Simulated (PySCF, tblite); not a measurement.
**C₂H₁₂B₂N₂O: geometry, infrared bands and NMR shifts**

Aim: predict the infrared bands and NMR shifts of C₂H₁₂B₂N₂O (`CBCO[B@H-](N)[NH3+]`).

Programs: tblite 0.8.0 and PySCF 2.14.0, with density-fitted response routines of our own. Each step states its level of theory. These are calculated values for one molecule in the gas phase, unless marked as measured. Atoms are numbered from 0 throughout.

**1. Starting geometry**

19 atoms, charge 0, multiplicity 1; geometry from: force field or distance geometry start.

Bonds of the start (Å): C0–B1 1.60, B1–C2 1.58, C2–O3 1.40, O3–B4 1.47, B4–N5 1.56, B4–N6 1.53, C0–H7 1.11, C0–H8 1.09, C0–H9 1.09, B1–H10 1.20, C2–H11 1.11, C2–H12 1.09, B4–H13 1.19, N5–H14 1.05, N5–H15 1.04, N6–H16 1.03, N6–H17 1.03, N6–H18 1.03.

**2. Relaxing the molecule with GFN2-xTB**

The job: settings as JSON, then the geometry in Å.

```
{"job": {"kind": "relax", "xc": "GFN2-xTB", "basis": "xTB"}, "charge": 0, "multiplicity": 1}
C      2.986600     0.453000    -0.131600
B      2.215000    -0.947900    -0.096100
C      0.656400    -1.000500    -0.358600
O      0.007500     0.112800     0.192700
B     -1.421300    -0.052500    -0.111400
N     -1.770400     0.855700    -1.327300
N     -2.304600     0.314300     1.081000
H      2.692300     0.942400    -1.082200
H      2.672200     1.071200     0.714500
H      4.069600     0.310200    -0.170000
H      2.810500    -1.882300    -0.566400
H      0.179200    -1.903700     0.069500
H      0.536300    -1.059900    -1.441300
H     -1.599600    -1.199900    -0.376900
H     -1.347900     1.795400    -1.100700
H     -2.807700     0.962200    -1.293900
H     -2.475200    -0.497500     1.686500
H     -1.892100     1.097200     1.603100
H     -3.216700     0.639100     0.716700
```

Started as:

```bash
OMP_NUM_THREADS=1 python probes_run.py task.json out
```

This one command runs all jobs of the session in turn.

The program printed:

```text
step      E/eV     max force
  0    -618.70109    3.110
  1    -619.10723    1.773
  2    -619.35594    0.733
  3    -619.44586    0.586
  4    -619.51269    0.476
  5    -619.55656    0.543
  6    -619.60631    0.585
  7    -619.66443    0.562
  8    -619.71307    0.430
  9    -619.74661    0.378
 10    -619.77159    0.383
 11    -619.79021    0.344
 12    -619.80544    0.232
 13    -619.81884    0.246
 14    -619.82983    0.261
 15    -619.84122    0.302
 16    -619.85391    0.345
 17    -619.86634    0.327
 18    -619.87896    0.246
 19    -619.89308    0.274
 20    -619.90770    0.308
 21    -619.92116    0.296
 22    -619.93239    0.245
 23    -619.94305    0.302
 24    -619.95599    0.355
 25    -619.97664    0.503
 26    -620.00683    0.653
 27    -620.04746    0.699
 28    -620.07811    0.606
 29    -620.11003    0.586
 30    -620.13641    0.420
 31    -620.16867    0.439
 32    -620.18845    0.310
 33    -620.20518    0.336
 34    -620.22009    0.273
 35    -620.23412    0.261
 36    -620.24587    0.255
 37    -620.25300    0.221
 38    -620.25837    0.129
 39    -620.26106    0.107
 40    -620.26274    0.088
 41    -620.26407    0.106
 42    -620.26573    0.121
 43    -620.26729    0.105
 44    -620.26852    0.081
 45    -620.26955    0.119
 46    -620.27076    0.104
 47    -620.27231    0.133
 48    -620.27351    0.086
 49    -620.27397    0.043
 50    -620.27426    0.034
 51    -620.27470    0.080
 52    -620.27539    0.119
 53    -620.27636    0.123
 54    -620.27757    0.093
 55    -620.27915    0.110
 56    -620.28149    0.134
 57    -620.28493    0.236
 58    -620.28946    0.295
 59    -620.29457    0.237
 60    -620.29741    0.305
 61    -620.29223    0.740
 62    -620.30207    0.100
 63    -620.30381    0.082
 64    -620.30460    0.659
 65    -620.31011    0.084
 66    -620.31202    0.096
 67    -620.31370    0.523
 68    -620.31737    0.101
 69    -620.31914    0.099
 70    -620.32013    0.679
 71    -620.32663    0.123
 72    -620.32977    0.122
 73    -620.30994    1.243
 74    -620.33500    0.103
 75    -620.33755    0.090
 76    -620.33002    0.886
 77    -620.34151    0.104
 78    -620.34317    0.107
 79    -620.34506    0.407
 80    -620.34720    0.161
 81    -620.34882    0.087
 82    -620.35213    0.089
 83    -620.35322    0.104
 84    -620.35430    0.097
 85    -620.35690    0.078
 86    -620.35751    0.085
 87    -620.35847    0.082
 88    -620.35913    0.112
 89    -620.36006    0.100
 90    -620.36130    0.124
 91    -620.36261    0.108
 92    -620.36412    0.122
 93    -620.36535    0.090
 94    -620.36642    0.130
 95    -620.36672    0.253
 96    -620.36969    0.215
 97    -620.37216    0.164
 98    -620.37810    0.125
 99    -620.38004    0.130
100    -620.38283    0.116
101    -620.38558    0.143
102    -620.38561    0.321
103    -620.38859    0.263
104    -620.39007    0.169
105    -620.39192    0.139
106    -620.39558    0.201
107    -620.39865    0.262
108    -620.40410    0.222
109    -620.41007    0.194
110    -620.38950    1.139
111    -620.41371    0.121
112    -620.41480    0.069
113    -620.41657    0.054
114    -620.41834    0.083
115    -620.41875    0.053
116    -620.41913    0.030
117    -620.41933    0.032
118    -620.41954    0.034
119    -620.41971    0.027
120    -620.41985    0.028
121    -620.42001    0.029
122    -620.42020    0.031
123    -620.42048    0.043
124    -620.42089    0.047
125    -620.42144    0.048
126    -620.42212    0.058
127    -620.42293    0.073
128    -620.42388    0.085
129    -620.42497    0.085
130    -620.42631    0.094
131    -620.42801    0.115
132    -620.43023    0.108
133    -620.43198    0.324
134    -620.43495    0.108
135    -620.43683    0.083
136    -620.43790    0.082
137    -620.43857    0.065
138    -620.43940    0.068
139    -620.43985    0.059
140    -620.44023    0.054
141    -620.44053    0.093
142    -620.44078    0.045
143    -620.44100    0.047
144    -620.44136    0.044
145    -620.44169    0.060
146    -620.44218    0.054
147    -620.44265    0.083
148    -620.44328    0.075
149    -620.44387    0.058
150    -620.44475    0.048
151    -620.44563    0.078
152    -620.44739    0.134
153    -620.44969    0.147
154    -620.45195    0.212
155    -620.45246    0.413
156    -620.45406    0.352
157    -620.45740    0.108
158    -620.45955    0.124
159    -620.46081    0.253
160    -620.46227    0.122
161    -620.46344    0.072
162    -620.46402    0.069
163    -620.46462    0.095
164    -620.46543    0.114
165    -620.46616    0.095
166    -620.46678    0.104
167    -620.46753    0.061
168    -620.46840    0.103
169    -620.46878    0.052
170    -620.46930    0.049
171    -620.47014    0.146
172    -620.47026    0.115
173    -620.47109    0.077
174    -620.47175    0.133
175    -620.47255    0.135
176    -620.47339    0.086
177    -620.47372    0.118
178    -620.47411    0.064
179    -620.47435    0.083
180    -620.47470    0.070
181    -620.47490    0.042
182    -620.47510    0.042
183    -620.47559    0.054
184    -620.47603    0.072
185    -620.47687    0.107
186    -620.47750    0.126
187    -620.47190    0.486
188    -620.47857    0.093
189    -620.47916    0.085
190    -620.47894    0.249
191    -620.48126    0.076
192    -620.48200    0.077
193    -620.48124    0.359
194    -620.48417    0.064
195    -620.48518    0.083
196    -620.48514    0.404
197    -620.48937    0.088
198    -620.49045    0.109
199    -620.49235    0.210
200    -620.49414    0.129
201    -620.49587    0.117
202    -620.49774    0.099
203    -620.49834    0.079
204    -620.49884    0.048
205    -620.49916    0.045
206    -620.49933    0.040
207    -620.49942    0.015
208    -620.49947    0.018
209    -620.49951    0.018
210    -620.49953    0.010
211    -620.49956    0.009
```

Relaxation path: (not every step is listed)

```
step  energy from step 0 (eV)  largest force (eV/Å)
   0                   0.0000                3.1103
   1                  -0.4061                1.7729
   2                  -0.6549                0.7327
   3                  -0.7448                0.5859
   4                  -0.8116                0.4763
   5                  -0.8555                0.5434
   6                  -0.9052                0.5849
   7                  -0.9633                0.5618
   8                  -1.0120                0.4300
  27                  -1.3464                0.6987
  46                  -1.5697                0.1042
  65                  -1.6090                0.0836
  84                  -1.6532                0.0974
 103                  -1.6875                0.2628
 122                  -1.7191                0.0309
 141                  -1.7394                0.0931
 160                  -1.7612                0.1222
 179                  -1.7733                0.0825
 198                  -1.7894                0.1086
 206                  -1.7982                0.0397
 207                  -1.7983                0.0153
 208                  -1.7984                0.0185
 209                  -1.7984                0.0176
 210                  -1.7984                0.0099
 211                  -1.7985                0.0090
```

Distances of close pairs at the start and the end, largest changes first:

```csv
bond,before (Å),after (Å),change (Å)
B4–N6,1.529,3.830,+2.301
B4–N5,1.557,1.399,-0.158
O3–B4,1.470,1.352,-0.118
N5–H14,1.055,1.005,-0.050
N5–H15,1.043,1.002,-0.041
C0–B1,1.600,1.565,-0.034
B1–H10,1.204,1.172,-0.032
C0–H7,1.109,1.088,-0.021
```

The next job starts from the end point, and lists it.

**3. Infrared spectrum with GFN2-xTB**

The job: settings as JSON, then the geometry in Å.

```
{"job": {"kind": "ir", "xc": "GFN2-xTB", "basis": "xTB"}, "charge": 0, "multiplicity": 1}
C      2.643528     0.509102    -0.352072
B      2.101879    -0.905329     0.043053
C      0.555435    -1.222323     0.098280
O     -0.328580    -0.133145    -0.126152
B     -0.711857     0.265698    -1.360217
N     -1.523772     1.403094    -1.435303
N     -2.543635    -0.245696     1.963707
H      1.906134     1.129603    -0.856538
H      2.931777     1.035494     0.559605
H      3.541388     0.463857    -0.965303
H      2.831868    -1.778508     0.321877
H      0.282157    -1.634271     1.079369
H      0.341890    -2.024337    -0.626020
H     -0.417645    -0.309071    -2.349036
H     -1.789211     1.926485    -0.619652
H     -1.890123     1.776789    -2.290283
H     -1.758244    -0.129314     1.329155
H     -3.242456    -0.792576     1.473909
H     -2.940336     0.673698     2.119325
```

The program printed:

```text
mode    cm-1     km/mol
  1     -25.4     39.96
  2       7.0      2.69
  3      28.6      3.19
  4      45.4      4.16
  5      52.7      1.07
  6      98.8      1.87
  7     104.7      2.63
  8     120.3      0.57
  9     209.2     12.06
 10     232.3     11.40
 11     248.6     34.07
 12     294.4     49.12
 13     405.6      4.21
 14     425.4    166.95
 15     505.9      2.44
 16     540.3     86.62
 17     579.7     17.92
 18     625.9      0.64
 19     754.8      0.78
 20     803.7     10.68
 21     815.8     60.35
 22     866.0    174.31
 23     884.7     43.15
 24    1010.5     25.02
 25    1020.4     28.34
 26    1068.9     43.35
 27    1164.2     87.62
 28    1181.0    134.24
 29    1206.5    182.76
 30    1231.7     40.71
 31    1292.0      1.39
 32    1339.3    548.65
 33    1377.1     50.34
 34    1428.2     15.12
 35    1471.0      4.43
 36    1484.8      0.85
 37    1526.9    147.29
 38    1599.7     31.61
 39    1601.7     22.65
 40    2525.8    201.80
 41    2631.1    144.57
 42    2841.3     46.96
 43    2896.3     31.27
 44    2987.1     16.59
 45    3025.3     27.56
 46    3034.5     25.11
 47    3397.3     65.94
 48    3447.3      8.87
 49    3465.7     10.94
 50    3513.8      2.33
 51    3569.5      0.95
```

Hardware: 1 thread of Intel Xeon at 2.70GHz, shared host.

The strongest bands and the atoms that carry them (share of the mass-weighted mode):

```csv
cm⁻¹,km/mol,atoms
425,166.9,"H15 76 %, N5 12 %"
866,174.3,"B1 30 %, H10 17 %, H8 15 %"
1181,134.2,"B1 40 %, H12 13 %, H10 12 %, C2 11 %"
1206,182.8,"H16 32 %, H17 25 %, H18 25 %, N6 15 %"
1339,548.6,B4 61 %
1527,147.3,"H14 39 %, H15 39 %, N5 17 %"
2526,201.8,H13 92 %
2631,144.6,H10 92 %
```

The optimised geometry no longer has the bonds of the starting formula, so what follows describes that rearranged structure.

**4. Shielding tensors: PBE0/pcSseg-1**

Settings changed since step 3:

```diff
@@ -1,2 +1,2 @@
-{"job": {"kind": "ir", "xc": "GFN2-xTB", "basis": "xTB"}, "charge": 0, "multiplicity": 1}
+{"job": {"kind": "nmr", "xc": "PBE0", "basis": "pcSseg-1"}, "charge": 0, "multiplicity": 1}
 C      2.643528     0.509102    -0.352072
```

Method: GIAO PBE0/pcSseg-1 NMR shielding, non-relativistic, gas phase.

The program printed:

```text
coarse grid: 15000 points
cycle   1  E = -317.3510344217  dE =  4.561e-01  |g| = 7.688e-01  |ddm| = 3.464e+00
cycle   2  E = -317.2643337047  dE =  8.670e-02  |g| = 1.036e+00  |ddm| = 1.410e+00
cycle   3  E = -317.4720735772  dE = -2.077e-01  |g| = 1.302e-01  |ddm| = 9.109e-01
cycle   4  E = -317.4748771123  dE = -2.804e-03  |g| = 4.486e-02  |ddm| = 1.020e-01
cycle   5  E = -317.4752421428  dE = -3.650e-04  |g| = 1.130e-02  |ddm| = 3.318e-02
cycle   6  E = -317.4752689832  dE = -2.684e-05  |g| = 3.189e-03  |ddm| = 9.652e-03
cycle   7  E = -317.4752712367  dE = -2.253e-06  |g| = 6.458e-04  |ddm| = 2.559e-03
final grid: 142488 points
cycle   8  E = -317.5160273437  dE = -3.906e-05  |g| = 1.234e-02  |ddm| = 2.453e-02
cycle   9  E = -317.5160005435  dE =  2.680e-05  |g| = 1.742e-02  |ddm| = 1.737e-02
cycle  10  E = -317.5160579303  dE = -5.739e-05  |g| = 1.899e-03  |ddm| = 1.043e-02
cycle  11  E = -317.5160587072  dE = -7.769e-07  |g| = 2.091e-04  |ddm| = 1.699e-03
cycle  12  E = -317.5160587145  dE = -7.293e-09  |g| = 9.493e-05  |ddm| = 1.990e-04
cycle  13  E = -317.5160587165  dE = -1.965e-09  |g| = 2.194e-05  |ddm| = 7.770e-05
cycle  14  E = -317.5160587166  dE = -9.970e-11  |g| = 6.281e-06  |ddm| = 2.119e-05
converged SCF energy = -317.5160587166

GIAO shielding tensors (ppm)
atom      isotropic    diamagn.    paramagn.     s11        s22        s33       span
  0 C      175.536     253.116     -77.581    147.030    178.537    201.041     54.011
  1 B       10.333     190.647    -180.314    -74.531    -14.198    119.728    194.259
  2 C      109.884     245.608    -135.724     86.217     92.618    150.817     64.601
  3 O      222.512     399.575    -177.063     71.198    279.907    316.430    245.232
  4 B       73.847     198.802    -124.955     49.964     73.626     97.950     47.986
  5 N      186.703     319.607    -132.904    113.976    207.437    238.697    124.721
  6 N      266.034     316.313     -50.279    226.305    285.067    286.731     60.426
  7 H       29.970      33.796      -3.826     25.369     29.671     34.871      9.502
  8 H       31.178      29.802       1.375     26.362     29.359     37.813     11.451
  9 H       30.532      28.015       2.517     26.693     28.098     36.803     10.110
 10 H       23.870      29.221      -5.351     17.885     26.401     27.323      9.438
 11 H       26.787      30.117      -3.330     21.660     26.308     32.394     10.733
 12 H       27.191      29.878      -2.687     23.117     25.626     32.828      9.711
 13 H       27.504      32.407      -4.903     25.954     27.678     28.881      2.926
 14 H       28.823      34.213      -5.390     23.701     26.749     36.019     12.318
 15 H       28.768      30.582      -1.813     24.070     25.185     37.050     12.979
 16 H       29.467      35.527      -6.061     20.048     21.820     46.531     26.483
 17 H       32.081      31.659       0.422     26.028     27.980     42.234     16.206
 18 H       32.055      31.724       0.331     25.906     27.814     42.444     16.538
```

It took 59 s on 1 thread of Intel Xeon at 2.70GHz, shared host; peak memory 0.82 GiB.

The references, computed at this level on geometries of the same kind, shield at (ppm): 1H TMS 31.72, 13C TMS 186.9, 15N NH3 267.7, 17O H2O 336.1, 11B BF3·OEt2 100.1. Their shielding less the atom's gives the shift. The references are single molecules in the gas phase, so shifts against H2O, NH3, PH3, H3PO4 or CFCl3 are not on the usual liquid scales and can be off by tens of ppm. Each atom is listed at this fixed geometry, with no averaging over motion; a spectrum would average atoms that exchange fast.

```
atoms  σ (ppm)  δ (ppm)
   C2    109.9     77.0
   C0    175.5     11.4
  H10    23.87     7.85
  H11    26.79     4.93
  H12    27.19     4.53
  H13    27.50     4.21
  H15    28.77     2.95
  H14    28.82     2.89
  H16    29.47     2.25
   H7    29.97     1.75
   H9    30.53     1.19
   H8    31.18     0.54
  H18    32.05    -0.34
  H17    32.08    -0.36
   B1     10.3     89.7
   B4     73.8     26.2
   O3    222.5    113.6
   N5    186.7     81.0
   N6    266.0      1.7
```

The run also stored atomic charges by several schemes (e):

```csv
atoms,Mulliken,IAO,Hirshfeld,ESP fit
C0,-0.53,-0.58,-0.19,-0.70
B1,0.28,0.21,0.19,0.56
C2,-0.11,-0.20,-0.05,-0.28
O3,-0.55,-0.40,-0.15,-0.22
B4,0.39,0.24,0.17,0.46
N5,-0.47,-0.58,-0.26,-1.08
N6,-0.51,-0.75,-0.34,-1.08
```

Mayer bond orders: C0–B1 1.07, B1–C2 1.02, C2–O3 0.84, O3–B4 1.09, B4–N5 1.29, B4–N6 0.02.

**5. Summary of results**

| quantity | value |
| --- | --- |
| strongest single infrared mode (GFN2-xTB) | 1339 cm⁻¹, 549 km/mol |
| zero-point energy (GFN2-xTB) | 95.8 kcal/mol |
| 13C shifts against TMS (PBE0/pcSseg-1) | 77.0, 11.4 ppm |
| 1H shifts against TMS (PBE0/pcSseg-1) | 7.85, 4.93, 4.53, 4.21, 2.95, 2.89, 2.25, 1.75, 1.19, 0.54, -0.34, -0.36 ppm |
| 11B shifts against BF3·OEt2 (PBE0/pcSseg-1) | 89.7, 26.2 ppm |
| 17O shifts against H2O (PBE0/pcSseg-1) | 113.6 ppm |
| 15N shifts against NH3 (PBE0/pcSseg-1) | 81.0, 1.7 ppm |

**Reading.** The optimisation took 211 steps and gained 1.798 eV; among the close pairs (by a distance rule), B4–N6 changed most, from 1.529 to 3.830 Å. The lowest mode is imaginary (25i cm⁻¹), so the xTB geometry is not a minimum. The strongest single mode, at 1339 cm⁻¹, moves mainly B4. GFN2-xTB is a fitted tight-binding method: band positions and strengths are rough. Its intensities can rank the bands wrongly. The structure rearranged or came apart on optimisation; the results belong to the end geometry, not to the formula as drawn. Shifts at one fixed geometry are not the observed spectrum, which averages over the motion. At PBE0/pcSseg-1: The widest tensor belongs to O3: span 245 ppm, with a paramagnetic part of -177 ppm.
